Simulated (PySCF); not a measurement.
# C7H10O: a tour of settings

Which settings matter for C7H10O (`C=CCC(=C)C(C)=O`), and how do bad ones show?

Programs: PySCF 2.14.0, with density-fitted response routines of our own. Each step states its level of theory. These are calculated values for one molecule, in the gas phase or a continuum, unless marked as measured. Atoms count from 0, in the outputs and in this text.

**1. The molecule as given**

18 atoms, charge 0, multiplicity 1; geometry from: GFN2-xTB.

Bonds of the start (Å): C0–C1 1.32, C1–C2 1.50, C2–C3 1.51, C3–C4 1.33, C3–C5 1.49, C5–C6 1.51, C5–O7 1.21, C0–H8 1.08, C0–H9 1.08, C1–H10 1.08, C2–H11 1.09, C2–H12 1.09, C4–H13 1.08, C4–H14 1.08, C6–H15 1.09, C6–H16 1.09, C6–H17 1.09.

**2. J couplings: PBE0/def2-SVPD**

Job settings and geometry (Å):

```
{"job": {"kind": "j", "xc": "PBE0", "basis": "def2-SVPD", "scf": {"conv": 1e-11, "damp": 0.1}}, "charge": 0, "multiplicity": 1}
C      1.872765     1.510803     0.807674
C      1.586562     0.328114     0.297192
C      0.690047     0.102660    -0.886065
C     -0.351802    -0.940974    -0.581280
C     -0.250580    -2.189902    -1.032541
C     -1.521682    -0.601217     0.280584
C     -1.677789     0.840956     0.687372
O     -2.312180    -1.448364     0.631738
H      1.466973     2.422186     0.398025
H      2.533209     1.622696     1.650393
H      2.009681    -0.571751     0.724250
H      1.305101    -0.258204    -1.715800
H      0.229418     1.043265    -1.190349
H     -1.001527    -2.919499    -0.778306
H      0.563567    -2.517594    -1.657045
H     -2.541640     0.938256     1.339799
H     -1.823810     1.462905    -0.193746
H     -0.785073     1.181982     1.206448
```

Level: PBE0/def2-SVPD indirect spin-spin coupling, non-relativistic, gas phase.

Command:

```console
$ OMP_NUM_THREADS=1 python probes_run.py task.json out
```

One launch serves the whole session: the jobs run in the order shown.

Standard output:

```text
damping 0.10 in the first 6 cycles
final grid: 143384 points
cycle   1  E = -347.1517168716  dE =  1.007e+00  |g| = 7.946e-01  |ddm| = 8.533e+00
cycle   2  E = -346.9028216077  dE =  2.489e-01  |g| = 1.388e+00  |ddm| = 4.067e+00
cycle   3  E = -346.5369747345  dE =  3.658e-01  |g| = 1.968e+00  |ddm| = 4.859e+00
cycle   4  E = -343.0076112820  dE =  3.529e+00  |g| = 3.473e+00  |ddm| = 8.020e+00
cycle   5  E = -325.5089334242  dE =  1.750e+01  |g| = 8.051e+00  |ddm| = 3.362e+01
cycle   6  E = -261.3858617172  dE =  6.412e+01  |g| = 1.322e+01  |ddm| = 2.365e+02
cycle   7  E = -164.9617658321  dE =  9.642e+01  |g| = 1.764e+01  |ddm| = 4.075e+02
cycle   8  E = -192.7863587205  dE = -2.782e+01  |g| = 1.577e+01  |ddm| = 5.499e+02
cycle   9  E = -282.3696910518  dE = -8.958e+01  |g| = 1.100e+01  |ddm| = 4.417e+02
cycle  10  E = -295.6438217395  dE = -1.327e+01  |g| = 9.954e+00  |ddm| = 1.005e+02
cycle  11  E = -334.1039020159  dE = -3.846e+01  |g| = 5.204e+00  |ddm| = 8.703e+01
cycle  12  E = -344.8685073248  dE = -1.076e+01  |g| = 2.450e+00  |ddm| = 4.068e+01
cycle  13  E = -346.8494774146  dE = -1.981e+00  |g| = 1.212e+00  |ddm| = 6.864e+00
cycle  14  E = -347.2573456761  dE = -4.079e-01  |g| = 3.777e-01  |ddm| = 3.243e+00
cycle  15  E = -347.2768730049  dE = -1.953e-02  |g| = 2.407e-01  |ddm| = 1.068e+00
cycle  16  E = -347.2890611343  dE = -1.219e-02  |g| = 8.321e-02  |ddm| = 4.804e-01
cycle  17  E = -347.2908517888  dE = -1.791e-03  |g| = 8.954e-03  |ddm| = 1.627e-01
cycle  18  E = -347.2908737341  dE = -2.195e-05  |g| = 3.581e-03  |ddm| = 3.495e-02
cycle  19  E = -347.2908764097  dE = -2.676e-06  |g| = 1.836e-03  |ddm| = 1.095e-02
cycle  20  E = -347.2908772745  dE = -8.648e-07  |g| = 4.519e-04  |ddm| = 3.862e-03
cycle  21  E = -347.2908773090  dE = -3.449e-08  |g| = 2.392e-04  |ddm| = 1.299e-03
cycle  22  E = -347.2908773207  dE = -1.176e-08  |g| = 6.429e-05  |ddm| = 5.059e-04
cycle  23  E = -347.2908773217  dE = -9.752e-10  |g| = 1.149e-05  |ddm| = 1.703e-04
cycle  24  E = -347.2908773217  dE = -4.184e-11  |g| = 3.026e-06  |ddm| = 3.449e-05
cycle  25  E = -347.2908773217  dE = -4.661e-12  |g| = 1.088e-06  |ddm| = 9.832e-06
converged SCF energy = -347.2908773217

Indirect spin-spin couplings (Hz)
  i      j    bonds     total        FC       PSO       DSO        SD
  0 C    1 C    1    182.250   190.852    -8.753     0.151         -
  0 C    2 C    2     -2.380    -2.016    -0.331    -0.032         -
  0 C    3 C    3      7.968     7.961     0.043    -0.037         -
  0 C    4 C    4      0.440     0.447     0.056    -0.064         -
  0 C    5 C    4     -0.256    -0.246    -0.011     0.000         -
  0 C    6 C    5      0.991     1.009    -0.038     0.019         -
  0 C    8 H    1    193.744   192.862     0.210     0.672         -
  0 C    9 H    1    200.205   199.354     0.232     0.619         -
  0 C   10 H    2     -5.668    -3.926    -1.221    -0.521         -
  0 C   11 H    3     10.443    10.643     0.134    -0.333         -
  0 C   12 H    3      6.762     7.052    -0.348     0.058         -
  0 C   17 H    6      0.205     0.035    -0.273     0.443         -
  1 C    2 C    1     90.841    91.653    -1.051     0.239         -
  1 C    3 C    2    -14.161   -13.992    -0.240     0.072         -
  1 C    4 C    3      9.312     9.289     0.043    -0.020         -
  1 C    5 C    3      2.221     2.198    -0.027     0.050         -
  1 C    6 C    4      0.905     0.865     0.008     0.032         -
  1 C    7 O    4      1.152     1.131    -0.003     0.024         -
  1 C    8 H    2    -10.034    -8.108    -1.437    -0.489         -
  1 C    9 H    2     -7.466    -5.608    -1.336    -0.521         -
  1 C   10 H    1    198.423   197.616    -0.109     0.916         -
  1 C   11 H    2    -16.291   -16.267     0.004    -0.028         -
  1 C   12 H    2    -10.218    -9.932    -0.220    -0.065         -
  1 C   13 H    4     -3.317    -3.249     0.167    -0.235         -
  1 C   14 H    4     -3.043    -3.005    -0.012    -0.026         -
  2 C    3 C    1     95.873    96.519    -0.927     0.281         -
  2 C    4 C    2     -1.053    -0.711    -0.326    -0.017         -
  2 C    5 C    2      5.426     5.478    -0.107     0.056         -
  2 C    6 C    3     -0.070    -0.064    -0.052     0.045         -
  2 C    7 O    3     -1.333    -1.341    -0.037     0.046         -
  2 C    8 H    3      9.568     9.675    -0.153     0.046         -
  2 C    9 H    3     13.751    13.970     0.225    -0.445         -
  2 C   10 H    2      1.509     1.689    -0.031    -0.150         -
  2 C   11 H    1    162.229   160.492     0.752     0.985         -
  2 C   12 H    1    161.087   159.382     0.671     1.034         -
  2 C   13 H    3     12.007    12.223     0.219    -0.436         -
  2 C   14 H    3      7.999     8.089    -0.151     0.062         -
  2 C   15 H    4      1.539     1.607     0.218    -0.286         -
  2 C   16 H    4      0.853     0.806    -0.162     0.210         -
  2 C   17 H    4      0.498     0.421    -0.217     0.294         -
  3 C    4 C    1    180.791   189.326    -8.748     0.213         -
  3 C    5 C    1    120.780   122.234    -1.798     0.344         -
  3 C    6 C    2     20.685    20.721    -0.069     0.033         -
  3 C    7 O    2     -2.596    -2.222    -0.392     0.017         -
  3 C    8 H    4     -1.696    -1.650     0.070    -0.115         -
  3 C    9 H    4     -1.591    -1.536     0.162    -0.217         -
  3 C   10 H    3      3.797     3.678    -0.092     0.211         -
  3 C   11 H    2    -10.789   -10.530    -0.300     0.041         -
  3 C   12 H    2    -11.793   -11.775    -0.079     0.061         -
  3 C   13 H    2    -11.280    -9.264    -1.701    -0.315         -
  3 C   14 H    2     -7.948    -6.086    -1.490    -0.372         -
  3 C   15 H    3      4.891     5.024     0.226    -0.359         -
  3 C   16 H    3      0.167     0.179    -0.121     0.109         -
  3 C   17 H    3     -0.008     0.024    -0.175     0.143         -
  4 C    5 C    2     -5.723    -6.335     0.600     0.012         -
  4 C    6 C    3      1.697     1.515     0.261    -0.079         -
  4 C    7 O    3     -9.546    -9.047    -0.500     0.001         -
  4 C    9 H    5      0.428     0.482     0.167    -0.222         -
  4 C   10 H    4     -0.401    -0.428    -0.046     0.073         -
  4 C   11 H    3      7.079     7.390    -0.409     0.099         -
  4 C   12 H    3      9.549     9.736     0.207    -0.394         -
  4 C   13 H    1    206.688   206.245    -0.280     0.723         -
  4 C   14 H    1    195.701   195.247    -0.240     0.694         -
  4 C   15 H    4      1.153     1.247     0.264    -0.357         -
  4 C   16 H    4     -0.683    -0.613     0.186    -0.256         -
  4 C   17 H    4     -0.435    -0.363     0.207    -0.279         -
  5 C    6 C    1     92.019    93.558    -1.811     0.272         -
  5 C    7 O    1      3.828   -13.353    17.278    -0.096         -
  5 C   11 H    3      9.380     9.488     0.181    -0.289         -
  5 C   12 H    3      3.764     3.873    -0.321     0.212         -
  5 C   13 H    3      7.909     8.026    -0.210     0.092         -
  5 C   14 H    3     12.357    12.439     0.321    -0.402         -
  5 C   15 H    2     -9.553    -9.103    -0.456     0.006         -
  5 C   16 H    2    -11.343   -11.291    -0.146     0.094         -
  5 C   17 H    2    -11.288   -11.197    -0.216     0.125         -
  6 C    7 O    2     -5.995    -7.873     1.843     0.035         -
  6 C    8 H    6      0.456     0.424    -0.101     0.133         -
  6 C   11 H    4     -0.248    -0.168     0.216    -0.297         -
  6 C   12 H    4      0.297     0.180    -0.221     0.338         -
  6 C   14 H    4      1.121     1.170     0.281    -0.330         -
  6 C   15 H    1    166.017   164.419     0.857     0.741         -
  6 C   16 H    1    150.188   148.313     1.085     0.790         -
  6 C   17 H    1    156.428   154.726     0.882     0.821         -
  7 O   12 H    4      1.249     0.838     0.237     0.174         -
  7 O   13 H    4      1.439     1.751    -0.128    -0.185         -
  7 O   14 H    4      1.308     1.634    -0.536     0.209         -
  7 O   15 H    3     -2.369    -3.117     0.746     0.002         -
  7 O   16 H    3     -5.371    -5.882     0.272     0.239         -
  7 O   17 H    3     -5.260    -5.834     0.332     0.242         -
  8 H    9 H    2     -4.760    -4.019     2.675    -3.416         -
  8 H   10 H    3     13.061    14.499     1.785    -3.223         -
  8 H   11 H    4     -3.391    -3.129     0.640    -0.902         -
  8 H   13 H    6     -0.218     0.052     0.716    -0.986         -
  8 H   14 H    6     -0.154     0.052     0.605    -0.812         -
  8 H   16 H    7      0.204    -0.009    -0.537     0.750         -
  8 H   17 H    7      0.356    -0.091    -1.255     1.702         -
  9 H   10 H    3      8.766     9.181     0.204    -0.619         -
  9 H   11 H    4     -3.686    -3.214     1.083    -1.554         -
  9 H   12 H    4     -0.670    -0.118     1.033    -1.585         -
  9 H   13 H    6     -0.201     0.042     0.630    -0.872         -
  9 H   14 H    6     -0.177     0.016     0.544    -0.737         -
  9 H   15 H    7     -0.164     0.011     0.510    -0.685         -
  9 H   16 H    7     -0.230    -0.016     0.572    -0.786         -
 10 H   11 H    3      3.296     3.388     0.469    -0.561         -
 10 H   12 H    3      7.398     8.273     1.827    -2.701         -
 10 H   14 H    5      0.222     0.087    -0.276     0.411         -
 10 H   15 H    6     -0.252    -0.004     0.698    -0.946         -
 10 H   16 H    6     -0.286     0.009     0.798    -1.093         -
 11 H   12 H    2    -14.589   -14.274     1.523    -1.838         -
 11 H   13 H    4     -0.347     0.202     1.002    -1.550         -
 11 H   15 H    5     -0.235     0.176     1.137    -1.548         -
 12 H   13 H    4     -1.349    -0.837     1.155    -1.667         -
 12 H   14 H    4     -1.877    -1.518     0.910    -1.269         -
 12 H   16 H    5      0.584    -0.122    -1.958     2.664         -
 12 H   17 H    5      0.531     0.132    -1.027     1.426         -
 13 H   14 H    2     -5.207    -4.428     2.500    -3.279         -
 13 H   17 H    5     -0.205     0.114     0.831    -1.150         -
 14 H   15 H    5      0.166     0.555     1.003    -1.392         -
 15 H   16 H    2    -14.177   -13.755     2.017    -2.439         -
 15 H   17 H    2    -13.648   -13.205     1.930    -2.373         -
 16 H   17 H    2    -16.868   -16.547     1.818    -2.139         -
```

Wall time 85 s (1 thread of Intel Xeon Platinum 8488C, shared host); peak memory 1 GiB.

The basis is not made for couplings: without tight functions at the nuclei these values are rough.

A choice of the couplings up to four bonds, sorted by the number of bonds, with means over like pairs; isotopes 13C, 1H, 17O:

```tsv
pair	bonds	J (Hz)	Fermi contact (Hz)	dihedral (°)
C4–H13	1	206.7	206.2	–
C0–H9	1	200.2	199.4	–
C1–H10	1	198.4	197.6	–
C4–H14	1	195.7	195.2	–
C0–H8	1	193.7	192.9	–
C0–C1	1	182.2	190.9	–
C3–C4	1	180.8	189.3	–
C2–H11	1	161.7	159.9	–
C6–H15	1	157.5	155.8	–
C3–C6	2	20.7	20.7	–
H15–H16	2	-14.9	-14.5	–
H11–H12	2	-14.6	-14.3	–
C1–C3	2	-14.2	-14.0	–
C1–H11	2	-13.3	-13.1	–
C3–H11	2	-11.3	-11.2	–
C3–H13	2	-11.3	-9.3	–
C5–H15	2	-10.7	-10.5	–
C1–H8	2	-10.0	-8.1	–
C2–H9	3	13.8	14.0	-179
H8–H10	3	13.1	14.5	180
C5–H14	3	12.4	12.4	-180
C2–H13	3	12.0	12.2	179
C2–H8	3	9.6	9.7	0
C4–O7	3	-9.5	-9.0	5
C1–C4	3	9.3	9.3	-103
H9–H10	3	8.8	9.2	0
C0–H11	3	8.6	8.8	–
C1–H13	4	-3.3	-3.2	–
C1–H14	4	-3.0	-3.0	–
H9–H11	4	-2.2	-1.7	–
C3–H8	4	-1.7	-1.6	–
H8–H11	4	-1.7	-1.6	–
C3–H9	4	-1.6	-1.5	–
O7–H13	4	1.4	1.8	–
O7–H14	4	1.3	1.6	–
C1–O7	4	1.2	1.1	–
```

The spin-dipole term was not solved, so all couplings lack that part.

The response was solved for the nuclei of C, H alone, so couplings that need other nuclei can be missing.

Quadrupole couplings from the field gradients of the same density:

```tsv
atom	isotope	eQq/h (MHz)	η
O7	17O	11.0	0.38
```

**3. NMR shieldings: PBE0/pcX-1**

The job, as its differences from that of step 2:

```diff
@@ -1,2 +1,2 @@
-{"job": {"kind": "j", "xc": "PBE0", "basis": "def2-SVPD", "scf": {"conv": 1e-11, "damp": 0.1}}, "charge": 0, "multiplicity": 1}
+{"job": {"kind": "nmr", "xc": "PBE0", "basis": "pcX-1", "pop": false, "gauge": [2, 0, 0], "scf": {"max_cycle": 89}}, "charge": 0, "multiplicity": 2}
 C      1.872765     1.510803     0.807674
```

Method: PBE0/pcX-1.

Standard output:

```text
KeyError: 'Element h (Z=1) not found in basis pcX-1 version 1'
```

Wall time 0.01 s (1 thread of Intel Xeon Platinum 8488C, shared host).

Diagnosis: The basis pcX-1 has no functions for an element of the molecule, so the input was refused before any integral. Besides, the multiplicity was changed in this input. The remedy is to choose a basis that covers all elements, and undo the other change.

(Part 1 of 2 ends here.)
